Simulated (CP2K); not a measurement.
# CH2AlNO (AlH2(NCO)): MNDOD, part 2 of 2

CP2K 2026.2.

## 3. The doublet cation at the same level

molecule.xyz reads:

```xyz
6

Al     0.616590     1.066920    -0.003070
H      2.150020     1.054150     0.048330
H     -0.154020     2.393280    -0.031630
N     -0.280950    -0.478690    -0.021770
C     -0.878420    -1.518110    -0.004440
O     -1.453220    -2.517550     0.012570
```

qs.inp reads:

```
&GLOBAL
   PROJECT_NAME qs
   RUN_TYPE ENERGY_FORCE
   PRINT_LEVEL MEDIUM
&END GLOBAL

&FORCE_EVAL
   METHOD QS
   &DFT
      CHARGE 1
      MULTIPLICITY 2
      UNRESTRICTED_KOHN_SHAM T
      # Quickstep
      &QS
         METHOD MNDOD
         EPS_DEFAULT 1.0E-10
         &SE
            &COULOMB
               CUTOFF [angstrom] 50
               RC_RANGE [angstrom] 0
            &END COULOMB
            &EXCHANGE
               CUTOFF [angstrom] 50
               RC_RANGE [angstrom] 0
            &END EXCHANGE
         &END SE
      &END QS
      &POISSON
         PERIODIC NONE
         POISSON_SOLVER ANALYTIC
      &END POISSON
      # SCF settings
      &SCF
         SCF_GUESS ATOMIC
         EPS_SCF 1.0E-07
         MAX_SCF 100
         ADDED_MOS 8
         &DIAGONALIZATION
            ALGORITHM STANDARD
         &END DIAGONALIZATION
         &MIXING
            METHOD DIRECT_P_MIXING
            ALPHA 0.4
         &END MIXING
      &END SCF
      # extra output
      &PRINT
         &MOMENTS
            PERIODIC F
            REFERENCE COM
            MAX_MOMENT 1
         &END MOMENTS
         &MO ON
            ENERGIES T
            OCCUPATION_NUMBERS T
            NDIGITS 6
            &EACH
               QS_SCF 0
            &END EACH
            ADD_LAST NUMERIC
         &END MO
         &HIRSHFELD OFF
         &END HIRSHFELD
      &END PRINT
   &END DFT
   &SUBSYS
      # vacuum box
      &CELL
         ABC 19.6 20.9 16.1
         PERIODIC NONE
      &END CELL
      &TOPOLOGY
         COORD_FILE_NAME molecule.xyz
         COORD_FILE_FORMAT XYZ
         &CENTER_COORDINATES
         &END CENTER_COORDINATES
      &END TOPOLOGY
   &END SUBSYS
   &PRINT
      &FORCES ON
      &END FORCES
   &END PRINT
&END FORCE_EVAL
```

Run with:

```console
$ OMP_NUM_THREADS=1 cp2k.psmp -i qs.inp -o qs.out
```

What it wrote:

```text
CP2K| version string:                                       CP2K version 2026.2
 CP2K| Input file name                                                    qs.inp

 GLOBAL| Basis set file name                                           BASIS_SET
 GLOBAL| Potential file name                                           POTENTIAL
 GLOBAL| Coordinate file name                                       molecule.xyz
 GLOBAL| Method name                                                        CP2K
 GLOBAL| Project name                                                         qs
 GLOBAL| Run type                                                   ENERGY_FORCE
 GLOBAL| FFT library                                                       FFTW3
 GLOBAL| Diagonalization library                                       ScaLAPACK
 GLOBAL| Global print level                                               MEDIUM
 GLOBAL| Total number of message passing processes                             1
 GLOBAL| Number of threads for this process                                    1
 GLOBAL| CPU model name                                                  UNKNOWN

 CELL| Volume [angstrom^3]:                                          6595.204000
 CELL| Vector a [angstrom]:      19.600     0.000     0.000   |a| =    19.600000
 CELL| Vector b [angstrom]:       0.000    20.900     0.000   |b| =    20.900000
 CELL| Vector c [angstrom]:       0.000     0.000    16.100   |c| =    16.100000
 CELL| Angle (b,c), alpha [degree]:                                    90.000000
 CELL| Angle (a,c), beta  [degree]:                                    90.000000
 CELL| Angle (a,b), gamma [degree]:                                    90.000000
 CELL| Numerically orthorhombic:                                             YES
 CELL| Periodicity                                                          NONE

 GENERATE|  Preliminary Number of Bonds generated:                             0
 GENERATE|  Achieved consistency in connectivity generation.

                                   2008 - 2015

 SEMIEMPIRICAL|                             Coulomb Integral cutoff/taper values
 SEMIEMPIRICAL| Cutoff [a.u.]                                             94.486
 SEMIEMPIRICAL| Taper  [a.u.]                                             94.486
 SEMIEMPIRICAL| Range  [a.u.]                                              0.000

 SEMIEMPIRICAL|                            Exchange Integral cutoff/taper values
 SEMIEMPIRICAL| Cutoff [a.u.]                                             94.486
 SEMIEMPIRICAL| Taper  [a.u.]                                             94.486
 SEMIEMPIRICAL| Range  [a.u.]                                              0.000

 ATOMIC KIND INFORMATION

  1. Atomic kind: Al                                    Number of atoms:       1

     Orbital Basis Set                                          Aluminium_STO-6G

       Number of orbital shell sets:                                           3
       Number of orbital shells:                                               3
       Number of primitive Cartesian functions:                               18
       Number of Cartesian basis functions:                                   10
       Number of spherical basis functions:                                    9
       Norm type:                                                              2

     AE Potential information for                                      Aluminium
       Gaussian exponent of the core charge distribution:               1.436369
       Electronic configuration (s p d ...):                       2   1   0   0

  2. Atomic kind: H                                     Number of atoms:       2

     Orbital Basis Set                                           Hydrogen_STO-6G

       Number of orbital shell sets:                                           1
       Number of orbital shells:                                               1
       Number of primitive Cartesian functions:                                6
       Number of Cartesian basis functions:                                    1
       Number of spherical basis functions:                                    1
       Norm type:                                                              2

     AE Potential information for                                       Hydrogen
       Gaussian exponent of the core charge distribution:              12.500000
       Electronic configuration (s p d ...):                       1   0   0   0

  3. Atomic kind: N                                     Number of atoms:       1

     Orbital Basis Set                                           Nitrogen_STO-6G

       Number of orbital shell sets:                                           2
       Number of orbital shells:                                               2
       Number of primitive Cartesian functions:                               12
       Number of Cartesian basis functions:                                    4
       Number of spherical basis functions:                                    4
       Norm type:                                                              2

     AE Potential information for                                       Nitrogen
       Gaussian exponent of the core charge distribution:               3.555556
       Electronic configuration (s p d ...):                       2   3   0   0

  4. Atomic kind: C                                     Number of atoms:       1

     Orbital Basis Set                                             Carbon_STO-6G

[... 101 lines left out ...]
  Step     Update method      Time    Convergence         Total energy    Change
[... 67 lines left out ...]
  *** SCF run converged in    65 steps ***

  Core-core repulsion energy [eV]:                            974.29848021351995
  Core Hamiltonian energy [eV]:                             -1134.96084324667186
  Two-electron integral energy [eV]:                        -1125.66128198670594
  Electronic energy [eV]:                                   -1697.79148424002483

  Total energy [eV]:                                         -723.49300402650488

  Atomic reference energy [eV]:                               733.06670170994607
  Heat of formation [kcal/mol]:                               220.77473084907749

 MO| ALPHA EIGENVALUES AND OCCUPATION NUMBERS
 MO|
 MO|  Index      Eigenvalue [a.u.]        Eigenvalue [eV]             Occupation
 MO|      1              -1.965414             -53.481646               1.000000
 MO|      2              -1.648758             -44.864979               1.000000
 MO|      3              -1.037273             -28.225626               1.000000
[... 14 lines of this table left out ...]
 MO|     18               0.013705               0.372935               0.000000
 MO| Sum:                                                              10.000000
 MO| E(Fermi):           -0.611161 a.u.        -16.630546 eV
 MO| Band gap:            0.390189 a.u.         10.617578 eV

 MO| BETA EIGENVALUES AND OCCUPATION NUMBERS
 MO|
 MO|  Index      Eigenvalue [a.u.]        Eigenvalue [eV]             Occupation
 MO|      1              -1.930785             -52.539344               1.000000
 MO|      2              -1.599055             -43.512496               1.000000
 MO|      3              -1.010315             -27.492079               1.000000
[... 13 lines of this table left out ...]
 MO|     17              -0.057393              -1.561736               0.000000
 MO| Sum:                                                               9.000000
 MO| E(Fermi):           -0.603441 a.u.        -16.420476 eV
 MO| Band gap:            0.226377 a.u.          6.160038 eV

 POPULATION ANALYSIS

 # Atom  Element  Kind  Atomic population (alpha,beta)   Net charge  Spin moment
      1     Al       1           0.993087     1.069740     0.937173    -0.076652
      2     H        2           0.624381     0.549816    -0.174197     0.074565
      3     H        2           0.623998     0.550421    -0.174419     0.073578
      4     N        3           2.941846     2.230268    -0.172113     0.711578
      5     C        4           1.646606     1.907533     0.445861    -0.260927
      6     O        5           3.170082     2.692223     0.137695     0.477858
 # Total charge and spin        10.000000     9.000000     1.000000

 SE_DIPOLE| Dipole type                                             non-periodic
 SE_DIPOLE| Moment [a.u.]           0.22330571       0.38723975       0.00505238
 SE_DIPOLE| Moment [Debye]          0.56758645       0.98426518       0.01284186
 SE_DIPOLE| Derivative [a.u.]       0.00000000       0.00000000       0.00000000

 ENERGY| Total FORCE_EVAL ( QS ) energy [hartree]            -26.587879831484219

 FORCES| Atomic forces [hartree/bohr]
 FORCES|   Atom     x               y               z               |f|
 FORCES|      1  4.84374510E-02  8.37959189E-02  9.26869977E-04   9.67925708E-02
 FORCES|      2 -3.09116905E-02 -6.65742859E-03 -1.02526279E-03   3.16370847E-02
 FORCES|      3  9.61888968E-03 -3.01432628E-02  3.80727149E-04   3.16430764E-02
 FORCES|      4  3.04429813E-02  5.30640891E-02 -1.83715059E-03   6.12041484E-02
 FORCES|      5 -6.46604139E-03 -1.12004794E-02  3.67741032E-04   1.29381476E-02
 FORCES|      6 -5.11215901E-02 -8.88588372E-02  1.18707523E-03   1.02521798E-01
 FORCES| Sum     6.31439345E-16 -2.77555756E-17  8.67361738E-19
 FORCES| Total atomic force                                       6.32049659E-16

 MEMORY| Estimated peak process memory [MiB]                                 138

 -------------------------------------------------------------------------------
 ----                             MULTIGRID INFO                            ----
 -------------------------------------------------------------------------------
 total grid count     :          3660              cutoff [a.u.]            1.00

 -------------------------------------------------------------------------------
 -                                                                             -
 -                                T I M I N G                                  -
 -                                                                             -
 -------------------------------------------------------------------------------
 SUBROUTINE                       CALLS  ASD         SELF TIME        TOTAL TIME
                                MAXIMUM       AVERAGE  MAXIMUM  AVERAGE  MAXIMUM
 CP2K                                 1  1.0    0.003    0.003    0.176    0.176
 qs_forces                            1  2.0    0.000    0.000    0.167    0.167
 qs_energies                          1  3.0    0.000    0.000    0.165    0.165
 scf_env_do_scf                       1  4.0    0.000    0.000    0.163    0.163
 scf_env_do_scf_inner_loop           65  5.0    0.004    0.004    0.163    0.163
 qs_scf_new_mos                      65  6.0    0.001    0.001    0.119    0.119
 calculate_dm_sparse                130  7.0    0.001    0.001    0.076    0.076
 cp_dbcsr_plus_fm_fm_t              130  8.0    0.001    0.001    0.075    0.075
 dbcsr_multiply_generic             130  9.0    0.003    0.003    0.057    0.057
 qs_ks_update_qs_env                 65  6.0    0.000    0.000    0.034    0.034
 rebuild_ks_matrix                   66  7.0    0.000    0.000    0.033    0.033
 build_se_fock_matrix                66  8.0    0.001    0.001    0.033    0.033
 make_m2s                           260 10.0    0.002    0.002    0.029    0.029
 build_fock_matrix_coulomb           66  9.0    0.005    0.005    0.025    0.025
 dbcsr_finalize                    2261 11.2    0.006    0.006    0.019    0.019
 -------------------------------------------------------------------------------

 -------------------------------------------------------------------------------
```

Wall time 0.42 s (1 thread of Arm Neoverse V1, shared host).

## 4. Outcome

The summary covers parts 1 to 2.

Level: MNDOD.

```
                                                  quantity           value
                             singlet CH2AlNO: total energy    -26.98270 Eh
                            singlet CH2AlNO: dipole moment          0.53 D
singlet CH2AlNO: heat of formation at this unrelaxed shape  -27.0 kcal/mol
                 singlet CH2AlNO: largest force on an atom      5.634 eV/Å
                              doublet cation: total energy    -26.58788 Eh
        doublet cation: HOMO energy (highest over α and β)       -16.42 eV
         doublet cation: LUMO energy (lowest over α and β)       -10.26 eV
 doublet cation: heat of formation at this unrelaxed shape  220.8 kcal/mol
                  doublet cation: largest force on an atom      5.272 eV/Å
        vertical ionisation energy (to the doublet cation)       10.744 eV
```

Removing an electron at fixed nuclei costs 10.74 eV (1037 kJ/mol). The largest force (singlet CH2AlNO) is 5.63 eV/Å: the shape isn't a stationary point for this species at this level.
